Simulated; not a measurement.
# NbAs2: a trial structure relaxed

Where does NbAs2 go from the start given, Hg2Rh type (P4/mmm, No. 123)?

Method: DFT PBE, scalar-relativistic, plane waves, PAW.

**1. Starting point**

Symmetry: P4/mmm, No. 123, tetragonal system. Conventional cell: a = 4.329 Å, b = 4.329 Å, c = 2.852 Å, α = 90.00°, β = 90.00°, γ = 90.00°. Around Nb (site symmetry 4/mmm) lie 8 As at 2.59 Å and 2 Nb at 2.85 Å. Around As (site symmetry mmm) lie 4 Nb at 2.59 Å and 2 As at 2.85 Å.

Coordinates:

```cif
data_structure
_symmetry_space_group_name_H-M 'P4/mmm'
_symmetry_Int_Tables_number 123
_cell_length_a 4.3289
_cell_length_b 4.3289
_cell_length_c 2.8517
_cell_angle_alpha 90.000
_cell_angle_beta 90.000
_cell_angle_gamma 90.000
_cell_volume 53.44
loop_
_atom_site_label
_atom_site_type_symbol
_atom_site_symmetry_multiplicity
_atom_site_Wyckoff_symbol
_atom_site_fract_x
_atom_site_fract_y
_atom_site_fract_z
_atom_site_occupancy
Nb1 Nb 1 a 0.00000 0.00000 0.00000 1
As1 As 2 e 0.00000 0.50000 0.50000 1
```

**2. A first look at the start**

File input.yaml:

```yaml
crystal:
  lattice:
    - [4.3288658398, 0.0, 0.0]
    - [0.0, 4.3288658398, 0.0]
    - [0.0, 0.0, 2.8516677187]
  atoms:
    - { symbol: Nb, position: [0.0, 0.0, 0.0] }
    - { symbol: As, position: [0.0, 0.5, 0.5] }
    - { symbol: As, position: [0.5, 0.0, 0.5] }
basis:
  ecutwfc: 420
kpoints:
  mp_grid: { grid: [4, 4, 6] }
hamiltonian:
  xc: pbe
scf:
  occupations: { method: gaussian, width: 0.1 }
  lower_state_search: "off"
output:
  forces: true
  stress: true
  eigenvalues: true
```

Launch:

```sh
dft run input.yaml --threads 1 --pin off --max-ram 2560MiB --backend cpu --events-out ev --progress --plain --runs-dir out
```

Output (excerpt; [...] marks lines left out):

```text
[...]
SCF converged after 7 iterations
Free energy (F): -14263.815616 eV
[...]
E sigma→0 (E₀):  -14263.807487 eV
Entropy (-TS):   -0.016258 eV (-5.419 meV/atom)
Fermi energy:    15.544349 eV
[...]
--- Forces (eV/Å), atoms counted from 1 ---
  atom   1  Nb     0.00000000     0.00000000     0.00000000
  atom   2  As     0.00000000     0.00000000     0.00000000
  atom   3  As    -0.00000000     0.00000000     0.00000000
[...]
--- Stress (GPa, compression-positive) ---
       18.092089       0.000000       0.000000
        0.000000      18.092089       0.000000
        0.000000       0.000000      24.585599
  P = ⅓ Tr σ = 20.2566 GPa (202.566 kbar)
--- Band table (eV; the first three rows and the last of 24) ---
  k-point 0: bands = ["-39.8320", "-20.9200", "-20.9073", "-20.8757", "-20.8757", "-20.8536", "-20.8202", "-20.8188", "-20.8188", "-20.8082", "-20.8034", "-16.0773", "-16.0773", "-15.5339", "0.8618", "3.7529", "10.7751", "10.7751", "11.7449", "14.1706", "16.1217", "16.1217", "16.6422", [...]
[...]
```

It took 3.9 s on 1 thread of Arm Neoverse N1, shared host; peak memory 0.32 GiB.

From the probe: pressure 20.3 GPa, largest force 0.00 eV/Å, gap on this mesh none (metal). Stress or forces are large, so a loose relaxation on a coarse mesh comes first.

**3. Coarse relaxation**

Changes to input.yaml since step 2:

```diff
@@ -22 +22,6 @@
   eigenvalues: true
+relax:
+  adjacent_minimum: "off"
+  f_tol: 0.04
+  max_steps: 70
+  cell: { stress_tol: 0.4 }
```

Launch:

```sh
dft run input.yaml --threads 1 --pin off --max-ram 2560MiB --backend cpu --events-out ev --progress --plain --runs-dir out
```

Output:

```text
Warning: RAYON_NUM_THREADS=1 ignored (pool sized by the plan → 1); use --threads N
Engine: dft, aarch64-unknown-linux-gnu
Pseudopotentials: kind: paw
Pseudopotential: Nb, paw, valence charge 13, recommended cutoff 420 eV (normal), Nb.paw
Pseudopotential: As, paw, valence charge 15, recommended cutoff 420 eV (normal), As.paw
Functional definition: PBE
  parameter kappa = 0.804
  parameter beta = 0.06672455060314922
  exchange = pbe_x(kappa = kappa, mu = beta*pi^2/3)
  correlation = pbe_c(beta = beta)
Crystal: 3 atoms, lattice volume = 53.438 Å³
Basis set: ecut = 420 eV, 1049 PW (Γ), exchange–correlation on 60×60×40 points (8 copies of the dense FFT grid, shifted against one another)
Bands: 26, of which v1, the nominal top of the filled ones, is band 22 counted from 1 (21 counted from 0)
Symmetry: 16 space group operations
Space group: P4/mmm (ITA 123), of the structure as read, at distance tolerance 3.8e-5 Å
k-points: 24 of 96
Non-local potential: Nb, projectors of the file, l = 0: 3, l = 1: 2, l = 2: 2, l = 3: 1
Non-local potential: As, projectors of the file, l = 0: 2, l = 1: 2, l = 2: 3, l = 3: 1
PAW form: soft (Blöchl's): semilocal exchange-correlation on the pseudo side does not see the compensation charge
PAW one-centre angular grid: Nb, 590 points (default); XC on 64 Gauss nodes
PAW one-centre angular grid: As, 590 points (default); XC on 64 Gauss nodes
Initial density: superposition of atomic densities (neutral atoms: chi_scale 0, normalization atom), corrected by the library's trained network
Initial wavefunctions: pseudopotential atomic-orbital guess
Functional: x = pbe(κ = 0.804, μ = 0.2195149727645171), c = pbe(β = 0.06672455060314922)
SCF iter   1: F=—  HF=-14263.816467 eV  |F-HF|=—  |Δ(HF+E_count)|=         —  Δρ=7.91e-3  dr2=1.50e-2  ethr=1.77e-3  ⟨swp⟩=5.5  Hψ=2635  notcnv=0
preconditioner: auto → LDOS  [metal: Δε(μ)=0.016 eV  Ē_g=7.783 eV  σ=0.100 eV  W_gap=0.09  n_scr=10 (ndim 8)  ℏωp=19.7 eV  f_vac=0.030  D(μ)=3.24/eV (n_scr^D=38)  β→1.0]
SCF iter   2: F=—  HF=-14263.815457 eV  |F-HF|=—  |Δ(HF+E_count)|=   1.01e-3  Δρ=2.18e-3  dr2=1.21e-3  ethr=3.49e-5  ⟨swp⟩=2.0  Hψ=1109  notcnv=0
SCF iter   3: F=—  HF=-14263.815615 eV  |F-HF|=—  |Δ(HF+E_count)|=   1.58e-4  Δρ=7.48e-4  dr2=3.17e-4  ethr=2.82e-6  ⟨swp⟩=2.0  Hψ=1138  notcnv=0
SCF iter   4: F=—  HF=-14263.815575 eV  |F-HF|=—  |Δ(HF+E_count)|=   4.05e-5  Δρ=3.14e-4  dr2=3.44e-5  ethr=7.37e-7  ⟨swp⟩=2.0  Hψ=1108  notcnv=0
SCF iter   5: F=—  HF=-14263.815617 eV  |F-HF|=—  |Δ(HF+E_count)|=   4.26e-5  Δρ=1.06e-4  dr2=5.02e-6  ethr=7.99e-8  ⟨swp⟩=2.1  Hψ=1125  notcnv=0
SCF iter   6: F=—  HF=-14263.815616 eV  |F-HF|=—  |Δ(HF+E_count)|=   9.42e-7  Δρ=2.50e-5  dr2=4.10e-7  ethr=1.17e-8  ⟨swp⟩=2.0  Hψ=1112  notcnv=0
SCF iter   7: F=-14263.815616 eV  HF=-14263.815616 eV  |F-HF|=1.66e-8  |Δ(HF+E_count)|=   1.29e-8  Δρ=4.90e-6  dr2=2.30e-8  ethr=2.33e-10  ⟨swp⟩=5.8  Hψ=2418  notcnv=0
SCF 1 converged in 7 iterations: F = -14263.815616 eV  dr2 = 2.30e-8
relax step   1: F+E_penalty+E_count = -14263.81561636 eV  Δ(F+E_penalty+E_count) = +0.000e0 eV  max|allowed force component| = 7.428e-30 eV/Å  Δτ_max = 0.0000 Å  P = +20.257 GPa  Ω = 53.438 Å³  (7 SCF iters, dr2 threshold 1.00e-7 eV, accepted)
Crystal: 3 atoms, lattice volume = 59.707 Å³
Basis set: ecut = 420 eV, 1161 PW (Γ), exchange–correlation on 60×60×40 points (8 copies of the dense FFT grid, shifted against one another)
Initial density: handed on by an earlier stage of this run
Initial wavefunctions: those handed on with the density
iter 1 solved again at ethr=8.24e-4 eV; its pass at ethr=3.10e-3 eV (dr2=3.54e-1 eV) is discarded
SCF iter   1: F=—  HF=-14264.327159 eV  |F-HF|=—  |Δ(HF+E_count)|=         —  Δρ=1.46e-2  dr2=3.58e-1  ethr=8.24e-4  ⟨swp⟩=1.0  Hψ=3189  notcnv=0
preconditioner: auto → LDOS  [metal: Δε(μ)=0.030 eV  Ē_g=7.167 eV  σ=0.100 eV  W_gap=0.17  n_scr=18 (ndim 8)  ℏωp=18.6 eV  f_vac=0.042  D(μ)=4.70/eV (n_scr^D=46)  β→1.0]
SCF iter   2: F=—  HF=-14264.277906 eV  |F-HF|=—  |Δ(HF+E_count)|=   4.93e-2  Δρ=5.23e-3  dr2=2.45e-2  ethr=8.24e-4  ⟨swp⟩=2.0  Hψ=754  notcnv=0
SCF iter   3: F=—  HF=-14264.276883 eV  |F-HF|=—  |Δ(HF+E_count)|=   1.02e-3  Δρ=2.52e-3  dr2=7.54e-3  ethr=5.71e-5  ⟨swp⟩=2.5  Hψ=1175  notcnv=0
SCF iter   4: F=—  HF=-14264.275346 eV  |F-HF|=—  |Δ(HF+E_count)|=   1.54e-3  Δρ=5.95e-4  dr2=2.16e-4  ethr=1.75e-5  ⟨swp⟩=2.1  Hψ=1053  notcnv=0
SCF iter   5: F=—  HF=-14264.275353 eV  |F-HF|=—  |Δ(HF+E_count)|=   7.44e-6  Δρ=1.96e-4  dr2=2.90e-5  ethr=5.02e-7  ⟨swp⟩=2.0  Hψ=1120  notcnv=0
SCF iter   6: F=—  HF=-14264.275345 eV  |F-HF|=—  |Δ(HF+E_count)|=   8.02e-6  Δρ=6.98e-5  dr2=2.50e-6  ethr=6.75e-8  ⟨swp⟩=2.0  Hψ=1118  notcnv=0
SCF iter   7: F=—  HF=-14264.275346 eV  |F-HF|=—  |Δ(HF+E_count)|=   1.05e-6  Δρ=2.86e-5  dr2=3.05e-7  ethr=6.98e-10  ⟨swp⟩=6.5  Hψ=2829  notcnv=0
SCF iter   8: F=-14264.275346 eV  HF=-14264.275346 eV  |F-HF|=2.51e-9  |Δ(HF+E_count)|=   2.92e-7  Δρ=4.68e-6  dr2=8.58e-9  ethr=6.98e-10  ⟨swp⟩=4.3  Hψ=2065  notcnv=0
SCF 2 converged in 8 iterations: F = -14264.275346 eV  dr2 = 8.58e-9
relax step   2: F+E_penalty+E_count = -14264.27534640 eV  Δ(F+E_penalty+E_count) = -4.597e-1 eV  max|allowed force component| = 1.841e-30 eV/Å  Δτ_max = 0.0000 Å  P = +3.768 GPa  Ω = 59.707 Å³  energy of the carried Pulay correction = -1.114e-3 eV  (8 SCF iters, dr2 threshold 3.00e-7 eV, accepted)
Crystal: 3 atoms, lattice volume = 61.391 Å³
Basis set: ecut = 420 eV, 1195 PW (Γ), exchange–correlation on 60×60×40 points (8 copies of the dense FFT grid, shifted against one another)
iter 1 solved again at ethr=2.26e-4 eV; its pass at ethr=3.10e-3 eV (dr2=9.70e-2 eV) is discarded
SCF iter   1: F=—  HF=-14264.507399 eV  |F-HF|=—  |Δ(HF+E_count)|=         —  Δρ=9.68e-3  dr2=9.60e-2  ethr=2.26e-4  ⟨swp⟩=1.3  Hψ=3721  notcnv=0
preconditioner: auto → LDOS  [metal: Δε(μ)=0.061 eV  Ē_g=6.991 eV  σ=0.100 eV  W_gap=0.33  n_scr=18 (ndim 8)  ℏωp=18.4 eV  f_vac=0.034  D(μ)=1.84/eV (n_scr^D=10)  β→1.0]
SCF iter   2: F=—  HF=-14264.494988 eV  |F-HF|=—  |Δ(HF+E_count)|=   1.24e-2  Δρ=4.54e-3  dr2=2.39e-2  ethr=2.23e-4  ⟨swp⟩=2.1  Hψ=908  notcnv=0
SCF iter   3: F=—  HF=-14264.490734 eV  |F-HF|=—  |Δ(HF+E_count)|=   4.25e-3  Δρ=8.71e-4  dr2=1.00e-3  ethr=5.57e-5  ⟨swp⟩=2.1  Hψ=857  notcnv=0
SCF iter   4: F=—  HF=-14264.490503 eV  |F-HF|=—  |Δ(HF+E_count)|=   2.31e-4  Δρ=1.98e-4  dr2=2.82e-5  ethr=2.33e-6  ⟨swp⟩=2.0  Hψ=1104  notcnv=0
SCF iter   5: F=—  HF=-14264.490537 eV  |F-HF|=—  |Δ(HF+E_count)|=   3.37e-5  Δρ=6.59e-5  dr2=2.08e-6  ethr=6.57e-8  ⟨swp⟩=2.0  Hψ=1126  notcnv=0
SCF iter   6: F=-14264.490539 eV  HF=-14264.490539 eV  |F-HF|=8.39e-8  |Δ(HF+E_count)|=   1.61e-6  Δρ=1.37e-5  dr2=8.94e-8  ethr=6.98e-10  ⟨swp⟩=6.2  Hψ=2893  notcnv=0
SCF 3 converged in 6 iterations: F = -14264.490539 eV  dr2 = 8.94e-8
relax step   3: F+E_penalty+E_count = -14264.49053866 eV  Δ(F+E_penalty+E_count) = -2.152e-1 eV  max|allowed force component| = 2.432e-30 eV/Å  Δτ_max = 0.0000 Å  P = +0.637 GPa  Ω = 61.391 Å³  energy of the carried Pulay correction = -1.372e-3 eV  (6 SCF iters, dr2 threshold 3.00e-7 eV, accepted)
[... 10 lines left out ...]
relax step   4: F+E_penalty+E_count = -14264.59294865 eV  Δ(F+E_penalty+E_count) = -1.024e-1 eV  max|allowed force component| = 2.498e-30 eV/Å  Δτ_max = 0.0000 Å  P = -1.146 GPa  Ω = 61.733 Å³  energy of the carried Pulay correction = -1.401e-3 eV  (6 SCF iters, dr2 threshold 3.00e-7 eV, accepted)
[... 10 lines left out ...]
relax step   5: F+E_penalty+E_count = -14264.59302123 eV  Δ(F+E_penalty+E_count) = -7.258e-5 eV  max|allowed force component| = 4.381e-29 eV/Å  Δτ_max = 0.0000 Å  P = +1.428 GPa  Ω = 60.264 Å³  energy of the carried Pulay correction = -1.154e-3 eV  (5 SCF iters, dr2 threshold 3.00e-7 eV, rejected (line search))
[... 11 lines left out ...]
relax step   6: F+E_penalty+E_count = -14264.59647633 eV  Δ(F+E_penalty+E_count) = -3.528e-3 eV  max|allowed force component| = 1.578e-30 eV/Å  Δτ_max = 0.0000 Å  P = -0.032 GPa  Ω = 61.062 Å³  energy of the carried Pulay correction = -1.288e-3 eV  (7 SCF iters, accepted)
[... 10 lines left out ...]
relax step   7: F+E_penalty+E_count = -14264.60326815 eV  Δ(F+E_penalty+E_count) = -6.792e-3 eV  max|allowed force component| = 3.616e-30 eV/Å  Δτ_max = 0.0000 Å  P = +0.148 GPa  Ω = 61.062 Å³  stress off target by 5.02e-1 GPa  SCF on the basis re-selected at this cell (its energy is not comparable with the rows above)  (5 SCF iters)
[... 9 lines left out ...]
relax step   8: F+E_penalty+E_count = -14264.60349951 eV  Δ(F+E_penalty+E_count) = -2.314e-4 eV  max|allowed force component| = 3.152e-29 eV/Å  Δτ_max = 0.0000 Å  P = +0.020 GPa  Ω = 61.115 Å³  energy of the carried Pulay correction = -8.098e-6 eV  (4 SCF iters, dr2 threshold 3.00e-7 eV, accepted)
iter 1 solved again at ethr=1.35e-8 eV; its pass at ethr=3.10e-3 eV (dr2=5.79e-6 eV) is discarded
SCF iter   1: F=—  HF=-14264.603473 eV  |F-HF|=—  |Δ(HF+E_count)|=         —  Δρ=1.35e-5  dr2=1.66e-8  ethr=1.35e-8  ⟨swp⟩=3.5  Hψ=4519  notcnv=0
preconditioner: auto → LDOS  [metal: Δε(μ)=0.062 eV  Ē_g=6.950 eV  σ=0.100 eV  W_gap=0.33  n_scr=18 (ndim 8)  ℏωp=18.4 eV  f_vac=0.029  D(μ)=1.24/eV (n_scr^D=4)  β→1.0]
SCF iter   2: F=—  HF=-14264.603507 eV  |F-HF|=—  |Δ(HF+E_count)|=   3.43e-5  Δρ=2.66e-6  dr2=6.76e-9  ethr=3.87e-11  ⟨swp⟩=2.1  Hψ=1129  notcnv=0
SCF iter   3: F=-14264.603507 eV  HF=-14264.603507 eV  |F-HF|=5.11e-9  |Δ(HF+E_count)|=   1.34e-8  Δρ=1.43e-6  dr2=9.04e-10  ethr=4.47e-12  ⟨swp⟩=3.8  Hψ=2762  notcnv=0
SCF 9 converged in 3 iterations: F = -14264.603507 eV  dr2 = 9.04e-10
relax step   9: F+E_penalty+E_count = -14264.60350710 eV  Δ(F+E_penalty+E_count) = -7.592e-6 eV  max|allowed force component| = 3.780e-29 eV/Å  Δτ_max = 0.0000 Å  P = +0.020 GPa  Ω = 61.115 Å³  stress off target by 5.99e-2 GPa  SCF on the basis re-selected at this cell (its energy is not comparable with the rows above)  (3 SCF iters)
basis re-selected at this cell: Δ(F+E_penalty+E_count) = -7.592e-6 eV, ΔP = -0.000 GPa vs the last step (what re-selecting the basis moved, of the pressure what is left beyond the Pulay correction that the steps carried, after the strain that the cell walked since its last selection, with what the two solves' SCF thresholds leave and, on support functions, any second-order correction that the steps lacked; it is no measure of the basis error at this ecutwfc). This SCF's stress stands 5.99e-2 GPa from its target on what of the cell is left free (relax.cell.stress_tol is 4.00e-1 GPa) and its largest allowed force component is 3.78e-29 eV/Å (relax.f_tol is 4.00e-2 eV/Å): within both
SCF converged after 3 iterations
Free energy (F): -14264.603507 eV
Harris-Foulkes:  -14264.603507 eV  (|F-HF|=5.11e-9)
Internal energy: -14264.597326 eV  (E = F + TS)
E sigma→0 (E₀):  -14264.600416 eV
Entropy (-TS):   -0.006181 eV (-2.060 meV/atom)
Fermi energy:    12.941214 eV
--- Per-component energies (eV) ---
  E_band       = -540.669846
  E_kinetic    = 599.963106
  E_local      = -4200.120813  (includes V_loc(G=0)·N_el)
  E_nonlocal   = -1220.987203
  E_hartree    = 2147.150534
  E_xc         = -333.975647
  E_vxc        = -371.510497  (∫ρ·V_xc dr)
  E_paw        = -6743.207639  (= ΣΔE_a)
  E_vpaw       = 357.683532  (= ΣTr[D̂ρ^β])
  E_aug_tail   = 0.000023  (compensation charges beyond the density's cutoff)
  E_ewald      = -4513.419686
  E_smearing   = -0.006181  (= −TS)
  E_closure    = 0.000000  (closes the sum)
  Σ components = -14264.603507   (vs F -14264.603507, Δ=0.00e0)
--- Forces (eV/Å), atoms counted from 1 ---
  atom   1  Nb     0.00000000    -0.00000000     0.00000000
  atom   2  As    -0.00000000    -0.00000000     0.00000000
  atom   3  As    -0.00000000     0.00000000     0.00000000
  max |Σ_I F_I| component: 6.90e-30 eV/Å
--- Stress (GPa, compression-positive) ---
        0.000061      -0.000000       0.000000
       -0.000000       0.000061       0.000000
        0.000000       0.000000       0.059928
  P = ⅓ Tr σ = 0.0200 GPa (0.200 kbar)
--- Band table (eV; the first three rows and the last of 24) ---
  k-point 0: bands = ["-42.5847", "-23.0390", "-23.0243", "-23.0181", "-22.9822", "-22.9822", "-22.9736", "-22.9084", "-22.9084", "-22.9075", "-22.8899", "-18.6757", "-18.6757", "-18.5959", "-0.5823", "2.7964", "8.9604", "8.9604", "10.1541", "12.4896", "13.1769", "13.1859", "13.1859", "14.5844", "14.5844", "14.9125"]
  k-point 1: bands = ["-42.5790", "-23.0397", "-23.0234", "-23.0179", "-22.9832", "-22.9832", "-22.9735", "-22.9120", "-22.9120", "-22.9058", "-22.8872", "-18.6703", "-18.6614", "-18.6614", "-0.2478", "3.1046", "8.5493", "8.5493", "9.8453", "12.2195", "12.3359", "12.6539", "13.1734", "13.1734", "15.6544", "15.6544"]
  k-point 2: bands = ["-42.5677", "-23.0413", "-23.0217", "-23.0176", "-22.9853", "-22.9853", "-22.9734", "-22.9191", "-22.9191", "-22.9021", "-22.8817", "-18.8156", "-18.6328", "-18.6328", "0.5746", "3.9306", "7.7815", "7.8545", "7.8545", "9.6735", "13.0275", "13.6569", "13.7272", "13.7272", "17.3552", "17.3552"]
  k-point 23: bands = ["-42.5614", "-23.0292", "-23.0292", "-22.9965", "-22.9965", "-22.9905", "-22.9809", "-22.9149", "-22.9076", "-22.8861", "-22.8861", "-18.8895", "-18.6546", "-18.6546", "2.1323", "2.1323", "8.2052", "8.8698", "9.2995", "9.2995", "11.6227", "12.9846", "13.5502", "14.3836", "14.3836", "15.8113"]
--- Relaxed structure (7 steps of the walk, 6 accepted, 2 SCFs on fresh bases) ---
  F+E_penalty+E_count = -14264.60350710 eV   max|allowed force component| = 3.780e-29 eV/Å   (the final SCF, on the basis selected at the relaxed cell)
  cell:  # Å, volume = 61.1146 Å³
    - [4.318880220508438, 1.549400153460601e-33, 0.0]
    - [1.6047358732270508e-33, 4.318880220508438, 0.0]
    - [0.0, 0.0, 3.2764412667068044]
  atoms:
    - { symbol: Nb, position: [-5.134065291469863e-36, -3.5844320441150652e-37, 0.0] }
    - { symbol: As, position: [5.2499257211781585e-37, 0.5, 0.5000000000000001] }
    - { symbol: As, position: [0.5, -1.4120489870756463e-37, 0.5000000000000001] }
```

Wall time 33 s (1 thread of Arm Neoverse N1, shared host); peak memory 0.34 GiB.

Relaxation path:

| step | energy from step 1 (eV/cell) | largest force component (eV/Å) | pressure (GPa) | volume (Å³) |
| --- | --- | --- | --- | --- |
| 1 | 0.0000 | 0.0000 | 20.26 | 53.44 |
| 2 | -0.4597 | 0.0000 | 3.77 | 59.71 |
| 3 | -0.6749 | 0.0000 | 0.64 | 61.39 |
| 4 | -0.7773 | 0.0000 | -1.15 | 61.73 |
| 5 | -0.7774 | 0.0000 | 1.43 | 60.26 |
| 6 | -0.7809 | 0.0000 | -0.03 | 61.06 |
| 7 | -0.7877 | 0.0000 | 0.15 | 61.06 |
| 8 | -0.7879 | 0.0000 | 0.02 | 61.11 |
| 9 | -0.7879 | 0.0000 | 0.02 | 61.11 |

Step 1 is the start. Steps 7, 9 each repeat the geometry before them on a plane-wave basis chosen anew, so the energy can jump there without any move. Step 5 was tried and not accepted.

|  | before | after | change |
| --- | --- | --- | --- |
| a (Å) | 4.329 | 4.319 | -0.2 % |
| b (Å) | 4.329 | 4.319 | -0.2 % |
| c (Å) | 2.852 | 3.276 | +14.9 % |
| volume (Å³/atom) | 17.81 | 20.37 | +14.4 % |
| shortest distance (Å) | 2.592 | 2.711 | +4.6 % |
| space group (0.01 Å) | P4/mmm | P4/mmm | same |

The run keeps the 16 symmetry operations of the start, so it could not have lowered the symmetry.

(Part 1 of 2 ends here.)
